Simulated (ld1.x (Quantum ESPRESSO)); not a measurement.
# Os: generating and testing a PAW potential

Task: generate the file, and judge it by its errors in other configurations, its logarithmic derivatives, its ghosts and its cutoff.

Program: ld1.x (Quantum ESPRESSO) 7.5. Reference atom: LDA (PW92), scalar-relativistic, spherical and spin-unpolarised. All values are calculated.

## (1) The atom and the settings

Typed settings, in words:

```json
{"element": "osmium (Os, Z = 76)", "type": "PAW", "frozen core": "[Kr] 4d10", "valence charge": "30", "reference configuration": "4f14 5s2 5p6 5d6 6s0.5 6p0 (charge +1.5)", "partial waves": "5s (bound): rcut 1.65, rcutus 2.00 bohr; 6s (bound): rcut 1.65, rcutus 2.00 bohr; 5p (bound): rcut 1.85, rcutus 2.20 bohr; 6p (bound, empty): rcut 1.85, rcutus 2.20 bohr; 5d (bound): rcut 1.25, rcutus 1.70 bohr; 5d channel at 0.45 Ry: rcut 1.25, rcutus 1.70 bohr; 4f (bound): rcut 1.00, rcutus 1.20 bohr; 4f channel at -4.45 Ry: rcut 1.00, rcutus 1.20 bohr", "local potential": "all-electron potential smoothed inside 1.65 bohr (lloc = -1)", "core correction": "Bessel-smoothed model core inside 0.95 bohr", "augmentation charge": "PSQ, radius 0.75 bohr"}
```

An earlier all-electron run gives the scale for the radii.

All-electron outer shells of the reference configuration (LDA (PW92), scalar-relativistic, ld1.x):

```tsv
shell	level (eV)	outermost node (bohr)	outermost maximum (bohr)
4p	-483.54	0.23	0.42
4d	-285.30	0.21	0.44
5s	-104.42	0.51	0.91
4f	-64.87	–	0.40
5p	-63.65	0.55	1.03
5d	-18.72	0.60	1.36
6s	-17.26	1.20	2.36
6p	-10.56	1.42	2.99
```

## (2) The generation run

Input file Os.in:

```
 &input
   title='Os', zed=76., rel=1, dft='PW', iswitch=3,
   config='[Xe] 4f14 5d6 6s0.5 6p0',
   nld=4, rlderiv=2.40, eminld=-10.0, emaxld=5.0, deld=0.04
 /
 &inputp
   pseudotype=3, lpaw=.true., tm=.true., lloc=-1, rcloc=1.65,
   nlcc=.true., new_core_ps=.true., rcore=0.95,
   which_augfun='PSQ', rmatch_augfun=0.75,
   file_pseudopw='Os.UPF', file_wfcaegen='ae.wfc', file_wfcncgen='nc.wfc', file_beta='beta', file_chi='chi', file_wfcusgen='us.wfc'
 /
8
5S  1  0   2.00   0.00  1.65  2.00  0.0
6S  2  0   0.50   0.00  1.65  2.00  0.0
5P  2  1   6.00   0.00  1.85  2.20  0.0
6P  3  1   0.00   0.00  1.85  2.20  0.0
5D  3  2   6.00   0.00  1.25  1.70  0.0
5D  3  2   0.00   0.45  1.25  1.70  0.0
4F  4  3  14.00   0.00  1.00  1.20  0.0
4F  4  3   0.00  -4.45  1.00  1.20  0.0
 &test
   configts(1)='4f14 5s2 5p6 5d6 6s0.5 6p0'
 /
```

On the command line:

```sh
$ ld1.x < Os.in > Os.out
```

Output in Os.out (without the banner and most projector matrices):

```text
     Program LD1 v.7.5
     --------------------------- All-electron run ----------------------------

     Os
     scalar relativistic calculation

     atomic number is 76.00
     dft =PW   lsd =0 sic =0 latt =0  beta=0.20 tr2=1.0E-14
     Exchange-correlation= PW
                           (   1   4   0   0   0   0   0)
     mesh =1275 r(mesh) =  98.91557 a.u. xmin = -7.00 dx = 0.01250
     1 Ry =  13.60569312 eV, c = 137.03599908

     n l     nl                  e(Ry)          e(Ha)          e(eV)
     1 0     1S 1( 2.00)     -5426.5868     -2713.2934    -73832.4752
     2 0     2S 1( 2.00)      -945.9427      -472.9714    -12870.2064
     2 1     2P 1( 6.00)      -824.0641      -412.0321    -11211.9637
     3 0     3S 1( 2.00)      -220.8113      -110.4057     -3004.2913
     3 1     3P 1( 6.00)      -185.0332       -92.5166     -2517.5050
     4 0     4S 1( 2.00)       -47.2784       -23.6392      -643.2548
     4 1     4P 1( 6.00)       -35.5397       -17.7699      -483.5427
     3 2     3D 1(10.00)      -145.0107       -72.5053     -1972.9707
     5 0     5S 1( 2.00)        -7.6744        -3.8372      -104.4152
     5 1     5P 1( 6.00)        -4.6782        -2.3391       -63.6502
     4 2     4D 1(10.00)       -20.9689       -10.4844      -285.2958
     4 3     4F 1(14.00)        -4.7677        -2.3839       -64.8681
     5 2     5D 1( 6.00)        -1.3759        -0.6879       -18.7195
     6 0     6S 1( 0.50)        -1.2687        -0.6344       -17.2620
     6 1     6P 1( 0.00)        -0.7761        -0.3881       -10.5596

     final scf error:  7.3E-15 reached in  32 iterations

     Etot =  -34486.742531 Ry,  -17243.371266 Ha, -469216.035693 eV

     Ekin =   38223.575600 Ry,   19111.787800 Ha,  520058.239671 eV
     Encl =  -85427.964809 Ry,  -42713.982405 Ha,-1162306.673314 eV
     Eh   =   13373.654622 Ry,    6686.827311 Ha,  181957.840726 eV
     Exc  =    -656.007944 Ry,    -328.003972 Ha,   -8925.442776 eV

     normalization and overlap integrals

     s(1S/1S) =  1.000000  <r> =   0.0177  <r2> =    0.0004  r(max) =   0.0110
     s(2S/2S) =  1.000000  <r> =   0.0749  <r2> =    0.0066  r(max) =   0.0636
     s(2P/2P) =  1.000000  <r> =   0.0673  <r2> =    0.0055  r(max) =   0.0520
     s(3S/3S) =  1.000000  <r> =   0.1940  <r2> =    0.0431  r(max) =   0.1794
     s(3P/3P) =  1.000000  <r> =   0.1947  <r2> =    0.0439  r(max) =   0.1772
     s(4S/4S) =  1.000000  <r> =   0.4320  <r2> =    0.2107  r(max) =   0.4042
     s(4P/4P) =  1.000000  <r> =   0.4597  <r2> =    0.2404  r(max) =   0.4250
     s(3D/3D) =  1.000000  <r> =   0.1763  <r2> =    0.0364  r(max) =   0.1450
     s(5S/5S) =  1.000000  <r> =   1.0051  <r2> =    1.1347  r(max) =   0.9110
     s(5P/5P) =  1.000000  <r> =   1.1684  <r2> =    1.5464  r(max) =   1.0323
     s(4D/4D) =  1.000000  <r> =   0.4892  <r2> =    0.2771  r(max) =   0.4357
     s(4F/4F) =  1.000000  <r> =   0.5566  <r2> =    0.3822  r(max) =   0.4042
     s(5D/5D) =  1.000000  <r> =   1.7267  <r2> =    3.5163  r(max) =   1.3590
     s(6S/6S) =  1.000000  <r> =   2.6805  <r2> =    8.0704  r(max) =   2.3555
     s(6P/6P) =  1.000000  <r> =   3.4342  <r2> =   13.2886  r(max) =   2.9870

     ------------------------ End of All-electron run ------------------------

     --------------------- Generating PAW atomic setup --------------------

      Generating local potential from pseudized AE potential:
      Matching radius rcloc =   1.6500

      Local pseudo, rcloc= 1.639 Estimated cut-off energy=     9.02 Ry

      Computing core charge for nlcc:

       r > 0.96 : true rho core
      Core charge pseudized with two Bessel functions
      Integrated core pseudo-charge :   9.19
      Wfc-us  5S rcutus= 2.002  Estimated cut-off energy=    14.61 Ry
      Wfc-us  6S rcutus= 2.002  Estimated cut-off energy=    29.83 Ry
      Wfc-us  5P rcutus= 2.213  Estimated cut-off energy=    18.11 Ry
      Wfc-us  6P rcutus= 2.213  Estimated cut-off energy=    13.83 Ry
      Wfc-us  5D rcutus= 1.681  Estimated cut-off energy=    40.29 Ry
      Wfc-us  5D rcutus= 1.681  Estimated cut-off energy=    47.09 Ry
      Wfc-us  4F rcutus= 1.214  Estimated cut-off energy=   111.23 Ry
      Wfc-us  4F rcutus= 1.214  Estimated cut-off energy=   125.49 Ry

     Required augmentation: PSQ   radius:    0.750000

     Q pseudized with Bessel functions
     Expected ecutrho=     948.2582 due to l1=  3   l2=  3

     Estimated PAW energy =-1462.038283 Ryd

     The PAW screened D coefficients
     1.77576     6.90765     0.00000     0.00000     0.00000     0.00000
     0.00000     0.00000
     6.90765     6.84435     0.00000     0.00000     0.00000     0.00000
     0.00000     0.00000
     0.00000     0.00000    -2.00906    -0.65653     0.00000     0.00000
     0.00000     0.00000
     0.00000     0.00000    -0.65653     0.08307     0.00000     0.00000
     0.00000     0.00000
     0.00000     0.00000     0.00000     0.00000     0.11226     0.08532
     0.00000     0.00000
     0.00000     0.00000     0.00000     0.00000     0.08532     0.07804
     0.00000     0.00000
     0.00000     0.00000     0.00000     0.00000     0.00000     0.00000
    -6.96607    -3.50615
     0.00000     0.00000     0.00000     0.00000     0.00000     0.00000
    -3.50615    -1.76960

     The PAW descreened D coefficients (US)
    -0.75501    -0.52750     0.00000     0.00000     0.00000     0.00000
     0.00000     0.00000
    -0.52750    -3.47130     0.00000     0.00000     0.00000     0.00000
     0.00000     0.00000
     0.00000     0.00000     5.14751     2.91669     0.00000     0.00000
     0.00000     0.00000
     0.00000     0.00000     2.91669     1.27473     0.00000     0.00000
     0.00000     0.00000
     0.00000     0.00000     0.00000     0.00000     0.44665     0.40743
     0.00000     0.00000
     0.00000     0.00000     0.00000     0.00000     0.40743     0.37935
     0.00000     0.00000
     0.00000     0.00000     0.00000     0.00000     0.00000     0.00000
     9.35142     4.94391
     0.00000     0.00000     0.00000     0.00000     0.00000     0.00000
     4.94391     2.60861

     ------------------- End of pseudopotential generation -------------------

     [... the all-electron block is printed once more ...]


     Computing logarithmic derivative in   2.40016
     Computing logarithmic derivative in   2.40016
     Computing the partial wave expansion
     R is outside the sphere for l=    0 j= 0.00
     R is outside the sphere for l=    0 j= 0.00
     R is outside the sphere for l=    1 j= 0.00
     R is outside the sphere for l=    1 j= 0.00
     R is outside the sphere for l=    2 j= 0.00
     R is outside the sphere for l=    2 j= 0.00
     R is outside the sphere for l=    3 j= 0.00
     R is outside the sphere for l=    3 j= 0.00

     ---------------------- Testing the pseudopotential ----------------------

     Os
     scalar relativistic calculation

     atomic number is 76.00   valence charge is 30.00
     dft = SLA  PW   NOGX NOGC   lsd =0 sic =0 latt =0  beta=0.20 tr2=1.0E-14
     mesh =1275 r(mesh) =  98.91557 xmin = -7.00 dx = 0.01250

     n l     nl             e AE (Ry)        e PS (Ry)    De AE-PS (Ry)
     4 3     4F   1(14.00)       -4.76772       -4.76769       -0.00003
     1 0     5S   1( 2.00)       -7.67437       -7.67436       -0.00002
     2 1     5P   1( 6.00)       -4.67821       -4.67819       -0.00001
     3 2     5D   1( 6.00)       -1.37585       -1.37585       -0.00000
     2 0     6S   1( 0.50)       -1.26873       -1.26873       -0.00000
     3 1     6P   1( 0.00)       -0.77612       -0.77611       -0.00000

     eps = 9.8E-16  iter =  6

     Etot =  -34486.742531 Ry,  -17243.371266 Ha, -469216.035693 eV
     Etotps = -1462.038305 Ry,    -731.019153 Ha,  -19892.044513 eV

     Ekin =    1502.432131 Ry,     751.216066 Ha,   20441.630515 eV
     Encl =   -3107.928888 Ry,   -1553.964444 Ha,  -42285.526699 eV
     Ehrt =     799.466444 Ry,     399.733222 Ha,   10877.295099 eV
     Ecxc =    -656.007992 Ry,    -328.003996 Ha,   -8925.443429 eV
     (Ecc =     -24.512231 Ry,     -12.256116 Ha,    -333.505895 eV)

     ---------------------- End of pseudopotential test ----------------------
```

It took 2.8 s on 1 thread of Neoverse-V1, shared host. This counts the later configuration tests of the new file too.

All-electron and pseudo partial waves u(r) = r·R(r), from the program's wave files:

```csv
r (bohr),5d AE,5d PS
0.110,0.2548,0.0025
0.220,-0.0658,0.0194
0.330,-0.3598,0.0618
0.440,-0.3316,0.1347
0.550,-0.1198,0.2362
0.660,0.1371,0.3578
0.770,0.3690,0.4865
0.880,0.5511,0.6079
0.990,0.6805,0.7091
1.100,0.7636,0.7819
1.210,0.8094,0.8234
1.320,0.8267,0.8366
1.430,0.8232,0.8282
1.540,0.8049,0.8061
1.650,0.7763,0.7764
1.760,0.7412,0.7412
1.870,0.7020,0.7020
1.980,0.6606,0.6606
2.090,0.6185,0.6185
2.200,0.5765,0.5765
2.310,0.5355,0.5355
2.420,0.4958,0.4958
2.530,0.4579,0.4579
2.640,0.4218,0.4218
2.750,0.3878,0.3878
2.860,0.3558,0.3558
```

(Part 1 of 2 ends here.)
